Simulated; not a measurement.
# Re4Au: from a guess to a relaxed structure, part 2 of 4

Where does this trial cell of Re4Au go when cell and atoms are let free?

DFT PBE, scalar-relativistic, plane waves, PAW.

**3. A loose first relaxation**

input.yaml reads:

```yaml
crystal:
  lattice:
    - [3.21588814, 0.0, 0.0]
    - [-1.60794407, 2.78504082, 0.0]
    - [0.0, 0.0, 6.12314199]
  atoms:
    - { symbol: Re, position: [0.33333333, 0.66666667, 0.19406476] }
    - { symbol: Re, position: [0.33333333, 0.66666667, 0.80593524] }
    - { symbol: Re, position: [0.66666667, 0.33333333, 0.80593524] }
    - { symbol: Re, position: [0.66666667, 0.33333333, 0.19406476] }
    - { symbol: Au, position: [0.0, 0.0, 0.0] }
basis:
  ecutwfc: 420
kpoints:
  mp_grid: { grid: [6, 6, 4] }
hamiltonian:
  xc: pbe
scf:
  occupations: { method: gaussian, width: 0.1 }
  lower_state_search: "off"
output:
  forces: true
  stress: true
  eigenvalues: true
relax:
  adjacent_minimum: "off"
  f_tol: 0.04
  max_steps: 70
  cell: { stress_tol: 0.4 }
```

Run with:

```bash
$ dft run input.yaml --threads 1 --pin off --max-ram 2560MiB --backend cpu --events-out ev --progress --plain --runs-dir out
```

The log of the run:

```text
Warning: RAYON_NUM_THREADS=1 ignored (pool sized by the plan → 1); use --threads N
Engine: dft, x86_64-unknown-linux-gnu
Pseudopotentials: kind: paw
Pseudopotential: Re, paw, valence charge 15, recommended cutoff 420 eV (normal), Re.paw
Pseudopotential: Au, paw, valence charge 19, recommended cutoff 420 eV (normal), Au.paw
Functional definition: PBE
  parameter kappa = 0.804
  parameter beta = 0.06672455060314922
  exchange = pbe_x(kappa = kappa, mu = beta*pi^2/3)
  correlation = pbe_c(beta = beta)
Crystal: 5 atoms, lattice volume = 54.841 Å³
Basis set: ecut = 420 eV, 1077 PW (Γ), exchange–correlation on 48×48×90 points (8 copies of the dense FFT grid, shifted against one another)
Bands: 48, of which v1, the nominal top of the filled ones, is band 40 counted from 1 (39 counted from 0)
Symmetry: 24 space group operations
Space group: P6/mmm (ITA 191), of the structure as read, at distance tolerance 3.8e-5 Å
k-points: 21 of 144
Non-local potential: Re, projectors of the file, l = 0: 3, l = 1: 2, l = 2: 2, l = 3: 1
Non-local potential: Au, projectors of the file, l = 0: 3, l = 1: 2, l = 2: 2, l = 3: 1
PAW form: soft (Blöchl's): semilocal exchange-correlation on the pseudo side does not see the compensation charge
PAW one-centre angular grid: Re, 590 points (default); XC on 64 Gauss nodes
PAW one-centre angular grid: Au, 590 points (default); XC on 64 Gauss nodes
Initial density: superposition of atomic densities (neutral atoms: chi_scale 0, normalization atom), corrected by the library's trained network
Initial wavefunctions: pseudopotential atomic-orbital guess
Functional: x = pbe(κ = 0.804, μ = 0.2195149727645171), c = pbe(β = 0.06672455060314922)
SCF iter   1: F=—  HF=-56540.317621 eV  |F-HF|=—  |Δ(HF+E_count)|=         —  Δρ=9.11e-2  dr2=1.40e1  ethr=1.77e-3  ⟨swp⟩=8.2  Hψ=5051  notcnv=0  defer=5
preconditioner: auto → LDOS  [insulator: Δε(μ)=0.164 eV  Ē_g=11.944 eV  σ=0.100 eV  W_gap=0.57  n_scr=22 (ndim 8)  ℏωp=31.3 eV  f_vac=0.095  D(μ)=2.06/eV (n_scr^D=22)  ε∞_Penn≈7.9  β→1.0]
SCF iter   2: F=—  HF=-56540.874771 eV  |F-HF|=—  |Δ(HF+E_count)|=   5.57e-1  Δρ=1.02e-1  dr2=1.50e1  ethr=1.77e-3  ⟨swp⟩=6.0  Hψ=3618  notcnv=0  defer=35
SCF iter   3: F=—  HF=-56537.591022 eV  |F-HF|=—  |Δ(HF+E_count)|=    3.28e0  Δρ=1.91e-2  dr2=3.14e-1  ethr=1.77e-3  ⟨swp⟩=4.7  Hψ=2853  notcnv=0  defer=39
SCF iter   4: F=—  HF=-56537.568351 eV  |F-HF|=—  |Δ(HF+E_count)|=   2.27e-2  Δρ=2.90e-3  dr2=8.19e-3  ethr=3.97e-4  ⟨swp⟩=3.2  Hψ=2103  notcnv=0  defer=39
SCF iter   5: F=—  HF=-56537.569296 eV  |F-HF|=—  |Δ(HF+E_count)|=   9.45e-4  Δρ=1.39e-3  dr2=1.43e-3  ethr=1.04e-5  ⟨swp⟩=3.0  Hψ=1970  notcnv=0  defer=39
SCF iter   6: F=—  HF=-56537.569075 eV  |F-HF|=—  |Δ(HF+E_count)|=   2.21e-4  Δρ=5.51e-4  dr2=1.83e-4  ethr=1.82e-6  ⟨swp⟩=3.0  Hψ=2081  notcnv=0  defer=39
SCF iter   7: F=—  HF=-56537.569031 eV  |F-HF|=—  |Δ(HF+E_count)|=   4.36e-5  Δρ=1.36e-4  dr2=7.99e-6  ethr=2.32e-7  ⟨swp⟩=2.8  Hψ=1606  notcnv=0  defer=39
SCF iter   8: F=—  HF=-56537.569026 eV  |F-HF|=—  |Δ(HF+E_count)|=   4.86e-6  Δρ=2.79e-5  dr2=3.24e-7  ethr=1.01e-8  ⟨swp⟩=2.9  Hψ=1986  notcnv=0  defer=39
SCF iter   9: F=-56537.569026 eV  HF=-56537.569026 eV  |F-HF|=6.24e-9  |Δ(HF+E_count)|=   7.25e-9  Δρ=6.08e-6  dr2=1.02e-8  ethr=1.27e-10  ⟨swp⟩=16.0  Hψ=5856  notcnv=0
SCF 1 converged in 9 iterations: F = -56537.569026 eV  dr2 = 1.02e-8
relax step   1: F+E_penalty+E_count = -56537.56902610 eV  Δ(F+E_penalty+E_count) = +0.000e0 eV  max|allowed force component| = 2.463e1 eV/Å  Δτ_max = 0.0000 Å  P = +733.579 GPa  Ω = 54.841 Å³  (9 SCF iters, dr2 threshold 1.00e-7 eV, accepted)
[... from here on, the SCF cycles and remarks between the steps are left out ...]
relax step   2: F+E_penalty+E_count = -56568.45747715 eV  Δ(F+E_penalty+E_count) = -3.089e1 eV  max|allowed force component| = 1.473e1 eV/Å  Δτ_max = 0.0501 Å  P = +447.195 GPa  Ω = 61.353 Å³  energy of the carried Pulay correction = -1.557e-2 eV  (7 SCF iters, dr2 threshold 5.00e-7 eV, accepted)
relax step   3: F+E_penalty+E_count = -56588.07367397 eV  Δ(F+E_penalty+E_count) = -1.962e1 eV  max|allowed force component| = 8.831e0 eV/Å  Δτ_max = 0.0423 Å  P = +271.777 GPa  Ω = 68.229 Å³  energy of the carried Pulay correction = -3.023e-2 eV  (8 SCF iters, dr2 threshold 5.00e-7 eV, accepted)
relax step   4: F+E_penalty+E_count = -56600.48318363 eV  Δ(F+E_penalty+E_count) = -1.241e1 eV  max|allowed force component| = 5.245e0 eV/Å  Δτ_max = 0.0399 Å  P = +159.539 GPa  Ω = 75.081 Å³  energy of the carried Pulay correction = -4.332e-2 eV  (8 SCF iters, dr2 threshold 5.00e-7 eV, accepted)
relax step   5: F+E_penalty+E_count = -56608.00382423 eV  Δ(F+E_penalty+E_count) = -7.521e0 eV  max|allowed force component| = 3.046e0 eV/Å  Δτ_max = 0.0409 Å  P = +82.482 GPa  Ω = 81.544 Å³  energy of the carried Pulay correction = -5.450e-2 eV  (8 SCF iters, dr2 threshold 5.00e-7 eV, accepted)
relax step   6: F+E_penalty+E_count = -56612.04980144 eV  Δ(F+E_penalty+E_count) = -4.046e0 eV  max|allowed force component| = 1.797e0 eV/Å  Δτ_max = 0.0640 Å  P = +29.397 GPa  Ω = 86.051 Å³  energy of the carried Pulay correction = -6.170e-2 eV  (8 SCF iters, dr2 threshold 5.00e-7 eV, accepted)
relax step   7: F+E_penalty+E_count = -56613.56868193 eV  Δ(F+E_penalty+E_count) = -1.519e0 eV  max|allowed force component| = 1.647e0 eV/Å  Δτ_max = 0.0892 Å  P = +8.182 GPa  Ω = 85.446 Å³  energy of the carried Pulay correction = -6.076e-2 eV  (7 SCF iters, dr2 threshold 5.00e-7 eV, accepted)
relax step   8: F+E_penalty+E_count = -56614.61145109 eV  Δ(F+E_penalty+E_count) = -1.043e0 eV  max|allowed force component| = 1.938e0 eV/Å  Δτ_max = 0.1247 Å  P = +3.787 GPa  Ω = 82.832 Å³  energy of the carried Pulay correction = -5.660e-2 eV  (7 SCF iters, dr2 threshold 5.00e-7 eV, accepted)
relax step   9: F+E_penalty+E_count = -56615.02368823 eV  Δ(F+E_penalty+E_count) = -4.122e-1 eV  max|allowed force component| = 5.852e-2 eV/Å  Δτ_max = 0.0937 Å  P = +2.649 GPa  Ω = 83.879 Å³  energy of the carried Pulay correction = -5.828e-2 eV  (6 SCF iters, dr2 threshold 5.00e-7 eV, accepted)
relax step  10: F+E_penalty+E_count = -56615.09134659 eV  Δ(F+E_penalty+E_count) = -6.766e-2 eV  max|allowed force component| = 4.623e-1 eV/Å  Δτ_max = 0.0196 Å  P = -3.151 GPa  Ω = 87.200 Å³  energy of the carried Pulay correction = -6.346e-2 eV  (6 SCF iters, dr2 threshold 5.00e-7 eV, accepted)
relax step  11: F+E_penalty+E_count = -56615.11656004 eV  Δ(F+E_penalty+E_count) = -2.521e-2 eV  max|allowed force component| = 3.736e-2 eV/Å  Δτ_max = 0.0119 Å  P = -1.088 GPa  Ω = 86.524 Å³  energy of the carried Pulay correction = -6.243e-2 eV  (6 SCF iters, dr2 threshold 5.00e-7 eV, accepted)
relax step  12: F+E_penalty+E_count = -56615.11748728 eV  Δ(F+E_penalty+E_count) = -9.272e-4 eV  max|allowed force component| = 3.109e-4 eV/Å  Δτ_max = 0.0026 Å  P = +1.079 GPa  Ω = 86.061 Å³  energy of the carried Pulay correction = -6.171e-2 eV  (6 SCF iters, dr2 threshold 5.00e-7 eV, accepted)
relax step  13: F+E_penalty+E_count = -56615.11799129 eV  Δ(F+E_penalty+E_count) = -5.040e-4 eV  max|allowed force component| = 5.726e-6 eV/Å  Δτ_max = 0.0000 Å  P = -0.002 GPa  Ω = 86.247 Å³  energy of the carried Pulay correction = -6.200e-2 eV  (6 SCF iters, dr2 threshold 5.00e-7 eV, accepted)
relax step  14: F+E_penalty+E_count = -56616.72972627 eV  Δ(F+E_penalty+E_count) = -1.612e0 eV  max|allowed force component| = 2.208e-2 eV/Å  Δτ_max = 0.0000 Å  P = +21.769 GPa  Ω = 86.247 Å³  stress off target by 3.10e1 GPa  SCF on the basis re-selected at this cell (its energy is not comparable with the rows above)  (8 SCF iters)
relax step  15: F+E_penalty+E_count = -56617.32333617 eV  Δ(F+E_penalty+E_count) = -5.936e-1 eV  max|allowed force component| = 1.032e-1 eV/Å  Δτ_max = 0.0187 Å  P = +9.854 GPa  Ω = 88.734 Å³  energy of the carried Pulay correction = -2.054e-3 eV  (6 SCF iters, dr2 threshold 5.00e-7 eV, accepted)
relax step  16: F+E_penalty+E_count = -56617.51316976 eV  Δ(F+E_penalty+E_count) = -1.898e-1 eV  max|allowed force component| = 8.833e-2 eV/Å  Δτ_max = 0.0125 Å  P = +2.166 GPa  Ω = 90.657 Å³  energy of the carried Pulay correction = -3.859e-3 eV  (7 SCF iters, dr2 threshold 5.00e-7 eV, accepted)
relax step  17: F+E_penalty+E_count = -56617.52358082 eV  Δ(F+E_penalty+E_count) = -1.041e-2 eV  max|allowed force component| = 6.100e-2 eV/Å  Δτ_max = 0.0070 Å  P = +0.143 GPa  Ω = 91.181 Å³  energy of the carried Pulay correction = -4.391e-3 eV  (6 SCF iters, dr2 threshold 5.00e-7 eV, accepted)
relax step  18: F+E_penalty+E_count = -56617.53168016 eV  Δ(F+E_penalty+E_count) = -8.099e-3 eV  max|allowed force component| = 2.407e-1 eV/Å  Δτ_max = 0.0074 Å  P = -0.710 GPa  Ω = 91.220 Å³  energy of the carried Pulay correction = -4.415e-3 eV  (6 SCF iters, dr2 threshold 5.00e-7 eV, accepted)
relax step  19: F+E_penalty+E_count = -56617.55458898 eV  Δ(F+E_penalty+E_count) = -2.291e-2 eV  max|allowed force component| = 4.738e-1 eV/Å  Δτ_max = 0.0067 Å  P = -1.264 GPa  Ω = 91.129 Å³  energy of the carried Pulay correction = -4.297e-3 eV  (5 SCF iters, dr2 threshold 5.00e-7 eV, accepted)
relax step  20: F+E_penalty+E_count = -56617.59123377 eV  Δ(F+E_penalty+E_count) = -3.664e-2 eV  max|allowed force component| = 5.484e-1 eV/Å  Δτ_max = 0.0093 Å  P = -2.054 GPa  Ω = 91.023 Å³  energy of the carried Pulay correction = -4.149e-3 eV  (5 SCF iters, dr2 threshold 5.00e-7 eV, accepted)
relax step  21: F+E_penalty+E_count = -56617.68400825 eV  Δ(F+E_penalty+E_count) = -9.277e-2 eV  max|allowed force component| = 1.019e-1 eV/Å  Δτ_max = 0.0002 Å  P = -0.517 GPa  Ω = 90.283 Å³  energy of the carried Pulay correction = -3.323e-3 eV  (7 SCF iters, dr2 threshold 5.00e-7 eV, accepted)
relax step  22: F+E_penalty+E_count = -56617.66985293 eV  Δ(F+E_penalty+E_count) = +1.416e-2 eV  max|allowed force component| = 6.608e-1 eV/Å  Δτ_max = 0.0226 Å  P = +4.119 GPa  Ω = 88.750 Å³  energy of the carried Pulay correction = -1.752e-3 eV  (7 SCF iters, dr2 threshold 5.00e-7 eV, rejected (line search))
relax step  23: F+E_penalty+E_count = -56617.75698928 eV  Δ(F+E_penalty+E_count) = -7.298e-2 eV  max|allowed force component| = 1.057e-1 eV/Å  Δτ_max = 0.0107 Å  P = -0.382 GPa  Ω = 90.002 Å³  energy of the carried Pulay correction = -3.008e-3 eV  (8 SCF iters, accepted)
relax step  24: F+E_penalty+E_count = -56617.73231050 eV  Δ(F+E_penalty+E_count) = +2.468e-2 eV  max|allowed force component| = 2.876e-1 eV/Å  Δτ_max = 0.0122 Å  P = +1.380 GPa  Ω = 89.505 Å³  energy of the carried Pulay correction = -2.473e-3 eV  (6 SCF iters, dr2 threshold 5.00e-7 eV, rejected (line search))
relax step  25: F+E_penalty+E_count = -56617.77120681 eV  Δ(F+E_penalty+E_count) = -1.422e-2 eV  max|allowed force component| = 4.993e-2 eV/Å  Δτ_max = 0.0067 Å  P = +0.024 GPa  Ω = 89.839 Å³  energy of the carried Pulay correction = -2.823e-3 eV  (8 SCF iters, accepted)
relax step  26: F+E_penalty+E_count = -56617.77196368 eV  Δ(F+E_penalty+E_count) = -7.569e-4 eV  max|allowed force component| = 9.303e-3 eV/Å  Δτ_max = 0.0001 Å  P = +0.109 GPa  Ω = 89.770 Å³  energy of the carried Pulay correction = -2.760e-3 eV  (4 SCF iters, dr2 threshold 5.00e-7 eV, accepted)
relax step  27: F+E_penalty+E_count = -56617.78643151 eV  Δ(F+E_penalty+E_count) = -1.447e-2 eV  max|allowed force component| = 1.147e-2 eV/Å  Δτ_max = 0.0000 Å  P = +0.324 GPa  Ω = 89.770 Å³  stress off target by 5.04e-1 GPa  SCF on the basis re-selected at this cell (its energy is not comparable with the rows above)  (6 SCF iters)
relax step  28: F+E_penalty+E_count = -56617.78639039 eV  Δ(F+E_penalty+E_count) = +4.111e-5 eV  max|allowed force component| = 5.794e-2 eV/Å  Δτ_max = 0.0017 Å  P = -0.266 GPa  Ω = 89.975 Å³  energy of the carried Pulay correction = -1.489e-4 eV  (5 SCF iters, dr2 threshold 5.00e-7 eV, accepted)
relax step  29: F+E_penalty+E_count = -56617.78663455 eV  Δ(F+E_penalty+E_count) = -2.442e-4 eV  max|allowed force component| = 6.352e-4 eV/Å  Δτ_max = 0.0016 Å  P = -0.001 GPa  Ω = 89.910 Å³  energy of the carried Pulay correction = -1.020e-4 eV  (5 SCF iters, dr2 threshold 2.10e-7 eV, accepted)
relax step  30: F+E_penalty+E_count = -56617.78673110 eV  Δ(F+E_penalty+E_count) = -9.655e-5 eV  max|allowed force component| = 6.258e-4 eV/Å  Δτ_max = 0.0000 Å  P = -0.002 GPa  Ω = 89.910 Å³  stress off target by 3.60e-3 GPa  SCF on the basis re-selected at this cell (its energy is not comparable with the rows above)  (3 SCF iters)
basis re-selected at this cell: Δ(F+E_penalty+E_count) = -9.655e-5 eV, ΔP = -0.001 GPa vs the last step (what re-selecting the basis moved, of the pressure what is left beyond the Pulay correction that the steps carried, after the strain that the cell walked since its last selection, with what the two solves' SCF thresholds leave and, on support functions, any second-order correction that the steps lacked; it is no measure of the basis error at this ecutwfc). This SCF's stress stands 3.60e-3 GPa from its target on what of the cell is left free (relax.cell.stress_tol is 4.00e-1 GPa) and its largest allowed force component is 6.26e-4 eV/Å (relax.f_tol is 4.00e-2 eV/Å): within both
SCF converged after 3 iterations
Free energy (F): -56617.786731 eV
Harris-Foulkes:  -56617.786731 eV  (|F-HF|=1.16e-9)
Internal energy: -56617.770448 eV  (E = F + TS)
E sigma→0 (E₀):  -56617.778590 eV
Entropy (-TS):   -0.016283 eV (-3.257 meV/atom)
Fermi energy:    19.225173 eV
--- Per-component energies (eV) ---
  E_band       = -823.686534
  E_kinetic    = 2760.356591
  E_local      = -6168.104003  (includes V_loc(G=0)·N_el)
  E_nonlocal   = 276.580970
  E_hartree    = 2364.163023
  E_xc         = -1838.315427
  E_vxc        = -1484.401514  (∫ρ·V_xc dr)
  E_paw        = -44343.932430  (= ΣΔE_a)
  E_vpaw       = -936.448020  (= ΣTr[D̂ρ^β])
  E_aug_tail   = 0.001004  (compensation charges beyond the density's cutoff)
  E_ewald      = -9668.520176
  E_smearing   = -0.016283  (= −TS)
  E_closure    = -0.000000  (closes the sum)
  Σ components = -56617.786731   (vs F -56617.786731, Δ=0.00e0)
--- Forces (eV/Å), atoms counted from 1 ---
  atom   1  Re    -0.00000000    -0.00000000    -0.00062584
  atom   2  Re     0.00000000    -0.00000000     0.00062584
  atom   3  Re     0.00000000     0.00000000     0.00062584
  atom   4  Re    -0.00000000     0.00000000    -0.00062584
  atom   5  Au    -0.00000000     0.00000000     0.00000000
  max |Σ_I F_I| component: 4.16e-17 eV/Å
--- Stress (GPa, compression-positive) ---
       -0.003604      -0.000000      -0.000000
        0.000000      -0.003604       0.000000
       -0.000000       0.000000       0.001224
  P = ⅓ Tr σ = -0.0020 GPa (-0.020 kbar)
--- Band table (eV; the first three rows and the last of 21) ---
  k-point 0: bands = ["-86.9782", "-60.7966", "-60.6850", "-60.5980", "-60.4900", "-38.4135", "-38.4135", "-38.3115", "-23.7363", "-23.5366", "-22.9943", "-22.9943", "-22.7420", "-22.7420", "-22.2993", "-22.2993", "-22.0856", "-22.0856", "-21.8154", "-21.6845", "10.1221", "12.9640", "12.9640", "13.5136", "14.0048", "14.0048", "14.8713", "14.9019", "15.3293", "15.8253", "15.8253", "16.4267", "16.4267", "17.2774", "17.2774", "17.4058", "17.4058", "18.5983", "18.5983", "18.6905", "20.0372", "20.0372", "20.7075", "20.7075", "22.8625", "22.8625", "24.7350", "25.4727"]
[... 3 lines left out ...]
--- Relaxed structure (27 steps of the walk, 25 accepted, 3 SCFs on fresh bases) ---
  F+E_penalty+E_count = -56617.78673110 eV   max|allowed force component| = 6.258e-4 eV/Å   (the final SCF, on the basis selected at the relaxed cell)
  cell:  # Å, volume = 89.9101 Å³
    - [4.529124528628034, -2.9581218574227942e-33, -1.397912803128402e-17]
    - [-2.264562264314017, 3.922336898695099, 6.98956401564201e-18]
    - [-2.6616655238605975e-17, -1.44850273832975e-33, 5.061151852739522]
  atoms:
    - { symbol: Re, position: [0.33333333333333337, 0.6666666666666667, 0.274891675431433] }
    - { symbol: Re, position: [0.33333333333333337, 0.6666666666666667, 0.7251083245685671] }
    - { symbol: Re, position: [0.6666666666666667, 0.33333333333333337, 0.7251083245685671] }
    - { symbol: Re, position: [0.6666666666666667, 0.33333333333333337, 0.274891675431433] }
    - { symbol: Au, position: [3.887813991817229e-34, -6.526282740064006e-35, 4.532897597501069e-19] }
```

It took 2 min on 1 thread of Intel Xeon Platinum 8259CL at 2.50GHz (Skylake/Cascade Lake), shared host; peak memory 0.45 GiB.

Step by step:

```
step  E - E(step 1) (eV/cell)  largest force component (eV/Å)  pressure (GPa)  volume (Å³)
   1                   0.0000                         24.6300          733.58        54.84
   2                 -30.8885                         14.7295          447.20        61.35
   3                 -50.5046                          8.8310          271.78        68.23
   4                 -62.9142                          5.2455          159.54        75.08
   5                 -70.4348                          3.0456           82.48        81.54
   6                 -74.4808                          1.7973           29.40        86.05
   7                 -75.9997                          1.6472            8.18        85.45
   8                 -77.0424                          1.9378            3.79        82.83
   9                 -77.4547                          0.0585            2.65        83.88
  10                 -77.5223                          0.4623           -3.15        87.20
  11                 -77.5475                          0.0374           -1.09        86.52
  12                 -77.5485                          0.0003            1.08        86.06
  13                 -77.5490                          0.0000            0.00        86.25
  14                 -79.1607                          0.0221           21.77        86.25
  15                 -79.7543                          0.1032            9.85        88.73
  16                 -79.9441                          0.0883            2.17        90.66
  17                 -79.9546                          0.0610            0.14        91.18
  18                 -79.9627                          0.2407           -0.71        91.22
  19                 -79.9856                          0.4738           -1.26        91.13
  20                 -80.0222                          0.5484           -2.05        91.02
  21                 -80.1150                          0.1019           -0.52        90.28
  22                 -80.1008                          0.6608            4.12        88.75
  23                 -80.1880                          0.1057           -0.38        90.00
  24                 -80.1633                          0.2876            1.38        89.51
  25                 -80.2022                          0.0499            0.02        89.84
  26                 -80.2029                          0.0093            0.11        89.77
  27                 -80.2174                          0.0115            0.32        89.77
  28                 -80.2174                          0.0579           -0.27        89.97
  29                 -80.2176                          0.0006            0.00        89.91
  30                 -80.2177                          0.0006            0.00        89.91
```

Step 1 is the start. Steps 14, 27, 30 each repeat the geometry before them on a plane-wave basis chosen anew, so the energy can jump there without any move. Steps 22, 24 were tried and not accepted.

|  | before | after | change |
| --- | --- | --- | --- |
| a (Å) | 3.216 | 4.529 | +40.8 % |
| b (Å) | 3.216 | 4.529 | +40.8 % |
| c (Å) | 6.123 | 5.061 | -17.3 % |
| volume (Å³/atom) | 10.97 | 17.98 | +63.9 % |
| shortest distance (Å) | 1.857 | 2.279 | +22.7 % |
| space group (0.01 Å) | P6/mmm | P6/mmm | same |

Forces and stress were held to the start's 24 operations: a distortion of lower symmetry was not tested.

**4. Spin check on a coarse mesh**

input.yaml reads:

```yaml
crystal:
  lattice:
    - [4.5291245286, 0.0, 0.0]
    - [-2.2645622643, 3.9223368987, 0.0]
    - [0.0, 0.0, 5.0611518527]
  atoms:
    - { symbol: Re, position: [0.3333333333, 0.6666666667, 0.2748916754], spin: 1.0 }
    - { symbol: Re, position: [0.3333333333, 0.6666666667, 0.7251083246], spin: 1.0 }
    - { symbol: Re, position: [0.6666666667, 0.3333333333, 0.7251083246], spin: 1.0 }
    - { symbol: Re, position: [0.6666666667, 0.3333333333, 0.2748916754], spin: 1.0 }
    - { symbol: Au, position: [0.0, 0.0, 0.0] }
basis:
  ecutwfc: 420
kpoints:
  mp_grid: { grid: [6, 6, 4] }
hamiltonian:
  xc: pbe
scf:
  occupations: { method: gaussian, width: 0.1 }
  lower_state_search: "off"
output:
  forces: true
  stress: true
  eigenvalues: true
  populations: true
magnetization:
  spin_polarized: true
```

Run with:

```bash
$ dft run input.yaml --threads 1 --pin off --max-ram 2560MiB --backend cpu --events-out ev --progress --plain --runs-dir out
```

The log of the run (excerpt; [...] marks lines left out):

```text
[...]
SCF converged after 14 iterations
Magnetization: 0.0000 μB (39.5000 up, 39.5000 down)
Absolute magnetization: 0.0000 μB (∫|ρ↑−ρ↓|, with the PAW one-centre terms)
Spin contamination: 0.0000 ħ² per cell (⟨S²⟩ above its minimum at these occupations)
[...]
        0.000000      -0.003595       0.000000
        0.000000       0.000000       0.001189
  P = ⅓ Tr σ = -0.0020 GPa (-0.020 kbar)
--- Band table (eV; the first three rows and the last of 42) ---
[...]
--- Löwdin populations: 5 sites ---
  site symbol       q [e]    m [muB]
     0     Re     14.9182     0.0000
     1     Re     14.9182     0.0000
     2     Re     14.9182     0.0000
     3     Re     14.9182     0.0000
     4     Au     18.6083    -0.0000
  spilling = 0.009102 (of n_electrons = 79.000000)
```

Run time: 16 s. Hardware: 1 thread of Intel Xeon Platinum 8259CL at 2.50GHz (Skylake/Cascade Lake), shared host; peak memory 0.48 GiB.

Per atom:

| atom | Löwdin electrons |
| --- | --- |
| Re1 | 14.92 |
| Re2 | 14.92 |
| Re3 | 14.92 |
| Re4 | 14.92 |
| Au5 | 18.61 |

The Löwdin counts miss 0.72 of the 79 electrons, which the atomic orbitals do not span, so they are no charges.

The same cell is solved with trial moments on Re. The largest site moment that stays is 0.00 μB and the cell's total 0.00 μB. The workflow keeps spin only above 0.25 μB on a site, so the next run goes without spin.

(Continued in part 3 of 4.)
